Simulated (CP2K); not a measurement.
# GeO (SMILES [O]=[Ge]): PBE0/TZV2P-MOLOPT-PBE0-GTH (core potential)

What is the energy change on altering one bond length of GeO at PBE0/TZV2P-MOLOPT-PBE0-GTH (core potential)? 

The calculation is run with CP2K 2026.2.

5 further runs of the same task are left out: 2 that didn't finish, 3 set aside as unsound or not needed.

## Step 1: The molecule

GeO: 2 atoms, total charge 0, spin state singlet. As SMILES, `[O]=[Ge]`. The shape is that of a PBE0-D4/def2-TZVP optimisation.

Bond lengths: O1–Ge2 1.623 Å.

## Step 2: A single-point energy at PBE0/TZV2P-MOLOPT-PBE0-GTH (core potential)

File gas.inp:

```
&GLOBAL
 PROJECT_NAME gas
 RUN_TYPE ENERGY
 PRINT_LEVEL MEDIUM
&END GLOBAL

&FORCE_EVAL
 METHOD Quickstep
 &DFT
  BASIS_SET_FILE_NAME BASIS_MOLOPT_UZH
  BASIS_SET_FILE_NAME BASIS_ADMM_UZH
  POTENTIAL_FILE_NAME POTENTIAL_UZH
  CHARGE 0
  MULTIPLICITY 1
  &QS
   METHOD GPW
   EPS_DEFAULT 1.0E-10
  &END QS
  &MGRID
   CUTOFF 400
   REL_CUTOFF 50
   NGRIDS 4
  &END MGRID
  &POISSON
   PERIODIC NONE
   POISSON_SOLVER MULTIPOLE
  &END POISSON
  &SCF
   SCF_GUESS ATOMIC
   EPS_SCF 1.0E-06
   MAX_SCF 50
   &OT ON
    MINIMIZER DIIS
    PRECONDITIONER FULL_SINGLE_INVERSE
   &END OT
   &OUTER_SCF
    EPS_SCF 1.0E-06
    MAX_SCF 8
   &END OUTER_SCF
  &END SCF
  &XC
   &XC_FUNCTIONAL
    &PBE
     SCALE_X 0.75
     SCALE_C 1.0
    &END PBE
   &END XC_FUNCTIONAL
   &HF
    FRACTION 0.25
    &SCREENING
     EPS_SCHWARZ 1.0E-09
     SCREEN_ON_INITIAL_P F
    &END SCREENING
    &INTERACTION_POTENTIAL
     POTENTIAL_TYPE COULOMB
    &END INTERACTION_POTENTIAL
    &MEMORY
     MAX_MEMORY 1050
    &END MEMORY
   &END HF
  &END XC
  &AUXILIARY_DENSITY_MATRIX_METHOD
   ADMM_TYPE ADMMS
   EXCH_CORRECTION_FUNC PBEX
  &END AUXILIARY_DENSITY_MATRIX_METHOD
  &PRINT
   &MOMENTS
    PERIODIC F
    REFERENCE COM
    MAX_MOMENT 1
   &END MOMENTS
   &MO_CUBES
    NLUMO 3
    NHOMO -1
    WRITE_CUBE F
   &END MO_CUBES
   &HIRSHFELD OFF
   &END HIRSHFELD
  &END PRINT
 &END DFT
 &SUBSYS
  &CELL
   ABC [angstrom] 7 7 8.6
   PERIODIC NONE
  &END CELL
  &COORD
   O      0.000000     0.000000    -0.023040
   Ge     0.000000     0.000000     1.599530
  &END COORD
  &TOPOLOGY
   &CENTER_COORDINATES
   &END CENTER_COORDINATES
  &END TOPOLOGY
  &KIND O
   BASIS_SET ORB TZV2P-MOLOPT-PBE0-GTH-q6
   BASIS_SET AUX_FIT admm-tzp-q6
   POTENTIAL GTH-PBE0-q6
  &END KIND
  &KIND Ge
   BASIS_SET ORB TZV2P-MOLOPT-PBE0-GTH-q4
   BASIS_SET AUX_FIT admm-tzp-q4
   POTENTIAL GTH-PBE0-q4
  &END KIND
 &END SUBSYS
&END FORCE_EVAL
```

Launch:

```sh
$ OMP_NUM_THREADS=1 cp2k.psmp -i gas.inp -o gas.out
```

Output:

```text
CP2K| version string:                                       CP2K version 2026.2
[...]
 GLOBAL| Method name                                                        CP2K
[...]
 GLOBAL| Run type                                                         ENERGY
[...]
 DFT| Spin restricted Kohn-Sham (RKS) calculation                            RKS
 DFT| Multiplicity                                                             1
[...]
 DFT| Charge                                                                   0
[...]
 FUNCTIONAL| PBE:
 QS| Method:                                                                 GPW
[...]
 QS| Density cutoff [a.u.]:                                                200.0
[...]
 QS| Relative density cutoff [a.u.]:                                        25.0
[...]
                             - Atoms:                                          2
[...]
                             - Spherical basis functions:                     58
[...]
 Number of electrons:                                                         10
[...]
     1 OT DIIS     0.80E-01    1.5     0.18308341       -19.3379576343 -1.93E+01
[...]
    22 OT DIIS     0.80E-01    1.1     0.00000096       -19.8824864638 -4.37E-11
  *** SCF run converged in    22 steps ***
[...]
  Overlap energy of the core charge distribution:               0.00000137684339
  Self energy of the core charge distribution:                -49.63648363786711
  Core Hamiltonian energy:                                     13.47123926409700
  Hartree energy:                                              20.78526532167830
  Exchange-correlation energy:                                 -3.48189510027329
  Hartree-Fock Exchange energy:                                -1.02061368829464
  Total energy:                                               -19.88248646381634
[...]
                     Mulliken Population Analysis
 #  Atom  Element  Kind  Atomic population                           Net charge
       1     O        1          6.623095                             -0.623095
       2     Ge       2          3.376905                              0.623095
 # Total charge                             10.000000                 -0.000000
[...]
  Dipole moment [Debye]
    X= -0.2292955E-05 Y= -0.2536450E-05 Z=  0.3565412E+01  Total=      3.5654116
[...]
 HOMO - LUMO gap [eV] :    6.504965
 ENERGY| Total FORCE_EVAL ( QS ) energy [hartree]            -19.882486463816342
[...]
```

It took 27 s on 1 thread of Arm Neoverse V1, shared host; peak memory 0.51 GiB.

## Step 3: The distorted shape at the same level

File run.inp:

```
&GLOBAL
   PROJECT run
   RUN_TYPE ENERGY
   PRINT_LEVEL MEDIUM
&END GLOBAL

&FORCE_EVAL
   METHOD QUICKSTEP
   &DFT
      BASIS_SET_FILE_NAME BASIS_MOLOPT_UZH
      BASIS_SET_FILE_NAME BASIS_ADMM_UZH
      POTENTIAL_FILE_NAME POTENTIAL_UZH
      &QS
         METHOD GPW
         EPS_DEFAULT 1.0E-10
      &END QS
      &MGRID
         CUTOFF 400
         REL_CUTOFF 50
         NGRIDS 4
      &END MGRID
      &POISSON
         PERIODIC NONE
         POISSON_SOLVER MULTIPOLE
      &END POISSON
      &SCF
         SCF_GUESS ATOMIC
         EPS_SCF 1.0E-06
         MAX_SCF 40
         &OT
            MINIMIZER CG
            PRECONDITIONER FULL_SINGLE_INVERSE
         &END OT
         &OUTER_SCF
            EPS_SCF 1.0E-06
            MAX_SCF 10
         &END OUTER_SCF
      &END SCF
      &XC
         &XC_FUNCTIONAL
            &PBE
               SCALE_X 0.75
               SCALE_C 1.0
            &END PBE
         &END XC_FUNCTIONAL
         &HF
            FRACTION 0.25
            &SCREENING
               EPS_SCHWARZ 1.0E-09
            &END SCREENING
            &MEMORY
               MAX_MEMORY 1050
            &END MEMORY
         &END HF
      &END XC
      &AUXILIARY_DENSITY_MATRIX_METHOD
         ADMM_TYPE ADMMS
         EXCH_CORRECTION_FUNC PBEX
      &END AUXILIARY_DENSITY_MATRIX_METHOD
      &PRINT
         &MOMENTS
            PERIODIC F
            REFERENCE COM
            MAX_MOMENT 1
         &END MOMENTS
         &MO_CUBES
            NLUMO 3
            NHOMO -1
            WRITE_CUBE F
         &END MO_CUBES
         &HIRSHFELD OFF
         &END HIRSHFELD
      &END PRINT
   &END DFT
   &SUBSYS
      &CELL
         ABC 7 7 10.6
         PERIODIC NONE
      &END CELL
      &COORD
         UNIT bohr
         O      0.0000000     0.0000000    -3.7230817
         Ge     0.0000000     0.0000000     3.0226736
      &END COORD
      &TOPOLOGY
         &CENTER_COORDINATES
         &END CENTER_COORDINATES
      &END TOPOLOGY
      &KIND O
         BASIS_SET ORB TZV2P-MOLOPT-PBE0-GTH-q6
         BASIS_SET AUX_FIT admm-tzp-q6
         POTENTIAL GTH-PBE0-q6
      &END KIND
      &KIND Ge
         BASIS_SET ORB TZV2P-MOLOPT-PBE0-GTH-q4
         BASIS_SET AUX_FIT admm-tzp-q4
         POTENTIAL GTH-PBE0-q4
      &END KIND
   &END SUBSYS
&END FORCE_EVAL
```

Launch:

```sh
$ OMP_NUM_THREADS=1 cp2k.psmp -i run.inp > run.out 2>&1
```

Output:

```text
CP2K| version string:                                       CP2K version 2026.2
[...]
 GLOBAL| Method name                                                        CP2K
[...]
 GLOBAL| Run type                                                         ENERGY
[...]
 DFT| Spin restricted Kohn-Sham (RKS) calculation                            RKS
 DFT| Multiplicity                                                             1
[...]
 DFT| Charge                                                                   0
[...]
 FUNCTIONAL| PBE:
 QS| Method:                                                                 GPW
[...]
 QS| Density cutoff [a.u.]:                                                200.0
[...]
 QS| Relative density cutoff [a.u.]:                                        25.0
[...]
                             - Atoms:                                          2
[...]
                             - Spherical basis functions:                     58
[...]
 Number of electrons:                                                         10
[...]
     1 OT CG       0.80E-01    1.7     0.17404586       -18.9186277176 -1.89E+01
[...]
     4 OT CG       0.64E-01    1.2     0.00000084       -19.5436345816 -2.43E-11
  *** SCF run converged in     4 steps ***
[...]
  Overlap energy of the core charge distribution:               0.00000000000000
  Self energy of the core charge distribution:                -49.63648363786711
  Core Hamiltonian energy:                                     13.10372592162519
  Hartree energy:                                              21.24932650707073
  Exchange-correlation energy:                                 -3.30873473842833
  Hartree-Fock Exchange energy:                                -0.95146863396713
  Total energy:                                               -19.54363458156664
[...]
                     Mulliken Population Analysis
 #  Atom  Element  Kind  Atomic population                           Net charge
       1     O        1          6.432740                             -0.432740
       2     Ge       2          3.567260                              0.432740
 # Total charge                             10.000000                 -0.000000
[...]
  Dipole moment [Debye]
    X= -0.3075772E-01 Y= -0.3078084E-01 Z=  0.7484820E+01  Total=      7.4849462
[...]
 HOMO - LUMO gap [eV] :    1.245737
 ENERGY| Total FORCE_EVAL ( QS ) energy [hartree]            -19.543634581566643
[...]
```

It took 5.6 min on 1 thread of Arm Neoverse V1, shared host; peak memory 0.57 GiB.

## Step 4: Summary of results

Level: PBE0/TZV2P-MOLOPT-PBE0-GTH (core potential).

| quantity | value |
| --- | --- |
| first shape: total energy | -19.88249 Eh |
| first shape: dipole moment | 3.57 D |
| first shape: HOMO energy | -8.52 eV |
| first shape: LUMO energy | -2.02 eV |
| first shape: HOMO–LUMO gap | 6.50 eV |
| distorted shape: total energy | -19.54363 Eh |
| distorted shape: dipole moment | 7.48 D |
| distorted shape: HOMO energy | -5.83 eV |
| distorted shape: LUMO energy | -4.59 eV |
| distorted shape: HOMO–LUMO gap | 1.25 eV |
| energy change with the O1–Ge2 bond stretched from 1.623 to 3.570 Å | 9.221 eV |

In words: One bond (distorted shape) is far stretched, which a spin-restricted single reference describes badly; a broken-symmetry solution may lie lower. With the O1–Ge2 bond stretched from 1.623 to 3.570 Å the energy rises by 9.22 eV (890 kJ/mol). A restricted reference can't describe the breaking bond well at this length.
